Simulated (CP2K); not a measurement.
# CH3BClFO (SMILES BC(O)(F)Cl): GFN0-xTB

What is the energy change on altering one bond length of CH3BClFO at GFN0-xTB? 

Program for the calculation: CP2K 2026.2.

2 further runs of the same task are left out: 2 set aside as unsound or not needed.

**1. The molecule**

CH3BClFO: 8 atoms, total charge 0, spin state singlet. SMILES: `BC(O)(F)Cl`. The coordinates come from a PBE0-D4/def2-TZVP relaxation. This is one conformer, not always the lowest.

Bond lengths: B1–C2 1.546 Å, C2–O3 1.458 Å, C2–F4 1.346 Å, C2–Cl5 1.742 Å, B1–H6 1.191 Å, B1–H7 1.187 Å, O3–H8 0.968 Å. Angles: B1–C2–O3 74.1°, B1–C2–F4 121.2°, B1–C2–Cl5 125.0°, O3–C2–F4 108.7°, O3–C2–Cl5 110.1°, F4–C2–Cl5 109.4°, C2–B1–H6 116.5°, C2–B1–H7 119.5°, C2–O3–H8 107.1°, H6–B1–H7 124.0°.

**2. Energy and gradient at GFN0-xTB**

File molecule.pdb:

```
HETATM    1 B    MOL A   1      -0.497   0.836   0.197  1.00  0.00           B
HETATM    2 C    MOL A   1       0.656  -0.126  -0.169  1.00  0.00           C
HETATM    3 O    MOL A   1      -0.573  -0.892  -0.337  1.00  0.00           O
HETATM    4 F    MOL A   1       1.404  -0.712   0.784  1.00  0.00           F
HETATM    5 Cl   MOL A   1       1.548  -0.092  -1.665  1.00  0.00          CL
HETATM    6 H    MOL A   1      -0.796   0.892   1.349  1.00  0.00           H
HETATM    7 H    MOL A   1      -0.992   1.504  -0.650  1.00  0.00           H
HETATM    8 H    MOL A   1      -0.658  -1.468   0.436  1.00  0.00           H
END
```

File gas.inp:

```
&GLOBAL
  PROJECT gas
  RUN_TYPE ENERGY_FORCE
  PRINT_LEVEL MEDIUM
&END GLOBAL

&FORCE_EVAL
  METHOD QS
  &DFT
    ! Quickstep
    &QS
      METHOD XTB
      EPS_DEFAULT 1.0E-10
      &XTB
        GFN_TYPE 0
        CHECK_ATOMIC_CHARGES F
      &END XTB
    &END QS
    &POISSON
      PERIODIC NONE
      POISSON_SOLVER ANALYTIC
    &END POISSON
    ! self-consistent field
    &SCF
      SCF_GUESS ATOMIC
      EPS_SCF 1.0E-07
      MAX_SCF 150
      ADDED_MOS 4
      &DIAGONALIZATION
        ALGORITHM STANDARD
      &END DIAGONALIZATION
      &MIXING
        METHOD DIRECT_P_MIXING
        ALPHA 0.4
      &END MIXING
    &END SCF
    &PRINT
      &MOMENTS
        PERIODIC F
        REFERENCE COM
        MAX_MOMENT 1
      &END MOMENTS
      &MO ON
        ENERGIES T
        OCCUPATION_NUMBERS T
        NDIGITS 6
        &EACH
          QS_SCF 0
        &END EACH
        ADD_LAST NUMERIC
      &END MO
      &HIRSHFELD OFF
      &END HIRSHFELD
    &END PRINT
  &END DFT
  ! structure
  &SUBSYS
    ! vacuum box
    &CELL
      ABC 14.5 15 15
      PERIODIC NONE
    &END CELL
    &TOPOLOGY
      COORD_FILE_NAME molecule.pdb
      COORD_FILE_FORMAT PDB
      CONN_FILE_FORMAT OFF
      &CENTER_COORDINATES
      &END CENTER_COORDINATES
    &END TOPOLOGY
  &END SUBSYS
  ! extra output
  &PRINT
    &FORCES ON
    &END FORCES
  &END PRINT
&END FORCE_EVAL
```

Started as:

```console
OMP_NUM_THREADS=1 cp2k.psmp -i gas.inp -o gas.out
```

Log:

```text
CP2K| version string:                                       CP2K version 2026.2
 CP2K| Input file name                                                   gas.inp

 GLOBAL| Basis set file name                                           BASIS_SET
 GLOBAL| Potential file name                                           POTENTIAL
 GLOBAL| Coordinate file name                                       molecule.pdb
 GLOBAL| Method name                                                        CP2K
 GLOBAL| Project name                                                        gas
 GLOBAL| Run type                                                   ENERGY_FORCE
 GLOBAL| FFT library                                                       FFTW3
 GLOBAL| Diagonalization library                                       ScaLAPACK
 GLOBAL| Global print level                                               MEDIUM
 GLOBAL| Total number of message passing processes                             1
 GLOBAL| Number of threads for this process                                    1
 GLOBAL| CPU model name                                 Intel(R) Xeon(R) 6975P-C

 CELL| Volume [angstrom^3]:                                          3262.500000
 CELL| Vector a [angstrom]:      14.500     0.000     0.000   |a| =    14.500000
 CELL| Vector b [angstrom]:       0.000    15.000     0.000   |b| =    15.000000
 CELL| Vector c [angstrom]:       0.000     0.000    15.000   |c| =    15.000000
 CELL| Angle (b,c), alpha [degree]:                                    90.000000
 CELL| Angle (a,c), beta  [degree]:                                    90.000000
 CELL| Angle (a,b), gamma [degree]:                                    90.000000
 CELL| Numerically orthorhombic:                                             YES
 CELL| Periodicity                                                          NONE

 xTB| Parameter file                                             xTB0_parameters
 xTB| Basis expansion STO-NG                                                   6
 xTB| Basis expansion STO-NG for Hydrogen                                      4
 xTB| Repulsive pair potential accuracy                               0.1000E-09
 xTB| Repulsive enhancement factor                                     -0.090000
 xTB| Halogen interaction potential                                            T
 xTB| Halogen interaction potential cutoff radius                         20.000
 xTB| Nonbonded interactions                                                   F
 xTB| vdW potential type:                                                  DFTD4
 xTB| D4 Dispersion: Parameter                                         dftd3.dat
 xTB| Huckel constants ks kp kd                        2.000     2.487     2.270
 xTB| Huckel constants ksp k2sh                                  2.243     1.124
 xTB| Mataga-Nishimoto exponent                                            2.000
 xTB| Repulsion potential exponent                                         1.500
 xTB| Coordination number scaling kcn(s) kcn(p) kc     0.006    -0.003    -0.005
 xTB| Electronegativity scaling                                            0.000
 xTB| Halogen potential scaling kxr kx2                          1.300     0.440
 xTB| SCC mixer:                                                       NONE
 xTB| tblite accuracy:                                                 1.000E+00
 xTB| tblite SCC mixer damping:                                            0.400
 xTB| tblite SCC mixer iterations:                                           250
 xTB| tblite SCC mixer memory:                                               250
 xTB| tblite SCC mixer solver:                                         GVD
 xTB| tblite SCC mixer omega0:                                         1.000E-02
 xTB| tblite SCC mixer min weight:                                     1.000E+00
 xTB| tblite SCC mixer max weight:                                     1.000E+05
 xTB| tblite SCC mixer weight factor:                                  1.000E-02

 vdW POTENTIAL|                                                   Pair Potential
 vdW POTENTIAL|          DFT-D4(Version 4.0)
 vdW POTENTIAL|          see
 vdW POTENTIAL|          E. Caldeweyher et al, PCCP 22: 8499 (2020)
 vdW POTENTIAL|          E. Caldeweyher et al, JCP 150: 154122 (2019)
 vdW POTENTIAL|          E. Caldeweyher et al, JCP 147: 034112 (2017)

 ATOMIC KIND INFORMATION

  1. Atomic kind: B                                     Number of atoms:       1

     Orbital Basis Set                                              Boron_STO-6G

       Number of orbital shell sets:                                           2
       Number of orbital shells:                                               2
       Number of primitive Cartesian functions:                               12
       Number of Cartesian basis functions:                                    4
       Number of spherical basis functions:                                    4
       Norm type:                                                              2

     AE Potential information for                                          Boron
       Gaussian exponent of the core charge distribution:               2.974420
       Electronic configuration (s p d ...):                       2   1   0   0

  2. Atomic kind: C                                     Number of atoms:       1

     Orbital Basis Set                                             Carbon_STO-6G

       Number of orbital shell sets:                                           2
       Number of orbital shells:                                               2
       Number of primitive Cartesian functions:                               12
       Number of Cartesian basis functions:                                    4
       Number of spherical basis functions:                                    4
       Norm type:                                                              2

     AE Potential information for                                         Carbon
       Gaussian exponent of the core charge distribution:               3.373250
       Electronic configuration (s p d ...):                       2   2   0   0

  3. Atomic kind: O                                     Number of atoms:       1

     Orbital Basis Set                                             Oxygen_STO-6G

       Number of orbital shell sets:                                           2
       Number of orbital shells:                                               2
       Number of primitive Cartesian functions:                               12
       Number of Cartesian basis functions:                                    4
       Number of spherical basis functions:                                    4
       Norm type:                                                              2

     AE Potential information for                                         Oxygen
       Gaussian exponent of the core charge distribution:               3.753049
       Electronic configuration (s p d ...):                       2   4   0   0

  4. Atomic kind: F                                     Number of atoms:       1

     Orbital Basis Set                                           Fluorine_STO-6G

       Number of orbital shell sets:                                           2
       Number of orbital shells:                                               2
       Number of primitive Cartesian functions:                               12
       Number of Cartesian basis functions:                                    4
       Number of spherical basis functions:                                    4
       Norm type:                                                              2

     AE Potential information for                                       Fluorine
       Gaussian exponent of the core charge distribution:               3.858025
       Electronic configuration (s p d ...):                       2   5   0   0

  5. Atomic kind: CL                                    Number of atoms:       1

     Orbital Basis Set                                           Chlorine_STO-6G

       Number of orbital shell sets:                                           3
       Number of orbital shells:                                               3
       Number of primitive Cartesian functions:                               18
       Number of Cartesian basis functions:                                   10
       Number of spherical basis functions:                                    9
       Norm type:                                                              2

     AE Potential information for                                       Chlorine
       Gaussian exponent of the core charge distribution:               2.040608
       Electronic configuration (s p d ...):                       2   5   0   0

  6. Atomic kind: H                                     Number of atoms:       3

     Orbital Basis Set                                           Hydrogen_STO-4G

       Number of orbital shell sets:                                           2
       Number of orbital shells:                                               2
       Number of primitive Cartesian functions:                               16
       Number of Cartesian basis functions:                                    2
       Number of spherical basis functions:                                    2
       Norm type:                                                              2

     AE Potential information for                                       Hydrogen
       Gaussian exponent of the core charge distribution:              12.500000
       Electronic configuration (s p d ...):                       1   0   0   0

 MOLECULE KIND INFORMATION

 All atoms are their own molecule, skipping detailed information

 TOTAL NUMBERS AND MAXIMUM NUMBERS

  Total number of            - Atomic kinds:                                   6
                             - Atoms:                                          8
                             - Shell sets:                                    17
                             - Shells:                                        17
                             - Primitive Cartesian functions:                114
                             - Cartesian basis functions:                     32
                             - Spherical basis functions:                     31

  Maximum angular momentum of the orbital basis functions:                     2

 MODULE QUICKSTEP: ATOMIC COORDINATES IN ANGSTROM

   Atom Kind Element         X             Y             Z       Z(eff)     Mass
      1    1 B     5      6.475000      8.318000      7.855000   3.0000  10.8110
      2    2 C     6      7.628000      7.356000      7.489000   4.0000  12.0107
      3    3 O     8      6.399000      6.590000      7.321000   6.0000  15.9994
[... 4 lines of this table left out ...]
      8    6 H     1      6.314000      6.014000      8.094000   1.0000   1.0079

                        added MOs                                         4    0
                        --------------------------------------------------------
                        No outer SCF

 PW_GRID| Information for grid number                                          1
 PW_GRID| Cutoff [a.u.]                                                      1.0
 PW_GRID| spherical cutoff:                                                   NO
 PW_GRID|   Bounds   1             -7       7                Points:          15
 PW_GRID|   Bounds   2             -7       7                Points:          15
 PW_GRID|   Bounds   3             -7       7                Points:          15
 PW_GRID| Volume element (a.u.^3)   6.523         Volume (a.u.^3)     22016.4416
 PW_GRID| Grid span                                                    FULLSPACE

 POISSON| Solver                                                        ANALYTIC
 POISSON| Periodicity                                                       NONE

 EEQ| Molecular solver time[s]                                             0.000

 Extrapolation method: initial_guess

 Number of electrons:                                                         30
 Number of occupied orbitals:                                                 15
 Number of molecular orbitals:                                                19

 Number of orbital functions:                                                 31
 Number of independent orbital functions:                                     31

 MO| EIGENVALUES AND OCCUPATION NUMBERS
 MO|
 MO|  Index      Eigenvalue [a.u.]        Eigenvalue [eV]             Occupation
 MO|      1              -0.971114             -26.425352               2.000000
 MO|      2              -0.816747             -22.224809               2.000000
 MO|      3              -0.690473             -18.788720               2.000000
[... 15 lines of this table left out ...]
 MO|     19              -0.106534              -2.898949               0.000000
 MO| Sum:                                                              30.000000
 MO| E(Fermi):           -0.393342 a.u.        -10.703383 eV
 MO| Band gap:            0.182666 a.u.          4.970594 eV

 Diagonalization                       Time:      0.00            -16.4724571401
  Core Hamiltonian energy:                                    -16.45878489673380
  Repulsive potential energy:                                   0.04486629504878
  SRB Correction energy:                                       -0.03893149776279
  Charge equilibration energy:                                 -0.05675519707721
  Dispersion energy:                                           -0.00178334138219

  Total energy:                                               -16.47245714014442

 MULLIKEN POPULATION ANALYSIS

  # Atom   Element   Kind        Atomic population                    Net charge
       1     B          1                 2.230461                      0.769539
       2     C          2                 3.590728                      0.409272
       3     O          3                 6.091444                     -0.091444
[... 4 lines of this table left out ...]
       8     H          6                 0.873137                      0.126863
 # Total charge                          30.000000                      0.000000

 TB_DIPOLE| Dipole type                                             non-periodic
 TB_DIPOLE| Ref. Point [Bohr]      14.59650058      13.69542710      13.52402684
 TB_DIPOLE| Moment [a.u.]          -0.60691518      -0.21122816       0.28491538
 TB_DIPOLE| Moment [Debye]         -1.54262436      -0.53688839       0.72418260
 TB_DIPOLE| Derivative [a.u.]       0.00000000       0.00000000       0.00000000

 MO| EIGENVALUES AND OCCUPATION NUMBERS
 MO|
 MO|  Index      Eigenvalue [a.u.]        Eigenvalue [eV]             Occupation
 MO|      1              -0.971114             -26.425352               2.000000
 MO|      2              -0.816747             -22.224809               2.000000
 MO|      3              -0.690473             -18.788720               2.000000
[... 15 lines of this table left out ...]
 MO|     19              -0.106534              -2.898949               0.000000
 MO| Sum:                                                              30.000000
 MO| E(Fermi):           -0.393342 a.u.        -10.703383 eV
 MO| Band gap:            0.182666 a.u.          4.970594 eV

 EEQ| Molecular solver time[s]                                             0.000
 EEQ| Molecular solver time[s]                                             0.000

 ENERGY| Total FORCE_EVAL ( QS ) energy [hartree]            -16.472457140144417

 FORCES| Atomic forces [hartree/bohr]
 FORCES|   Atom     x               y               z               |f|
 FORCES|      1 -3.32315978E-04 -1.51806502E-03  4.72493043E-03   4.97392430E-03
 FORCES|      2 -4.97591933E-03  6.48660155E-03 -1.96879001E-03   8.40903723E-03
 FORCES|      3 -8.46193623E-03 -7.41161301E-03  2.28761488E-03   1.14790920E-02
[... 5 lines of this table left out ...]
 FORCES| Sum     2.43294968E-16 -2.21177243E-17 -3.56485674E-16
 FORCES| Total atomic force                                       4.32161626E-16

 MEMORY| Estimated peak process memory [MiB]                                 189

 -------------------------------------------------------------------------------
 ----                             MULTIGRID INFO                            ----
 -------------------------------------------------------------------------------
 total grid count     :          6806              cutoff [a.u.]            1.00

 -------------------------------------------------------------------------------
 -                                                                             -
 -                                T I M I N G                                  -
 -                                                                             -
 -------------------------------------------------------------------------------
 SUBROUTINE                       CALLS  ASD         SELF TIME        TOTAL TIME
                                MAXIMUM       AVERAGE  MAXIMUM  AVERAGE  MAXIMUM
 CP2K                                 1  1.0    0.003    0.003    0.020    0.020
 qs_init_subsys                       1  2.0    0.002    0.002    0.009    0.009
 qs_forces                            1  2.0    0.000    0.000    0.006    0.006
 qs_energies                          1  3.0    0.000    0.000    0.005    0.005
 parser_read_line                  1024  3.0    0.000    0.000    0.005    0.005
 parser_read_line_low                 7  4.4    0.004    0.004    0.004    0.004
 build_gfn0_xtb_matrices              2  4.0    0.001    0.001    0.002    0.002
 qs_env_setup                         1  3.0    0.000    0.000    0.002    0.002
 qs_env_rebuild_pw_env                3  3.7    0.000    0.000    0.002    0.002
 pw_env_rebuild                       1  5.0    0.000    0.000    0.002    0.002
 cp_dbcsr_plus_fm_fm_t                3  7.0    0.000    0.000    0.002    0.002
 init_scf_run                         1  4.0    0.000    0.000    0.001    0.001
 qs_energies_init_hamiltonians        1  4.0    0.000    0.000    0.001    0.001
 topology_control                     1  2.0    0.000    0.000    0.001    0.001
 compute_max_radius                   1  6.0    0.001    0.001    0.001    0.001
 -------------------------------------------------------------------------------

 -------------------------------------------------------------------------------
```

It took 1 s on 1 thread of Intel Xeon 6975P-C (Granite Rapids), shared host; peak memory 0.19 GiB.

(Part 1 of 2 ends here.)
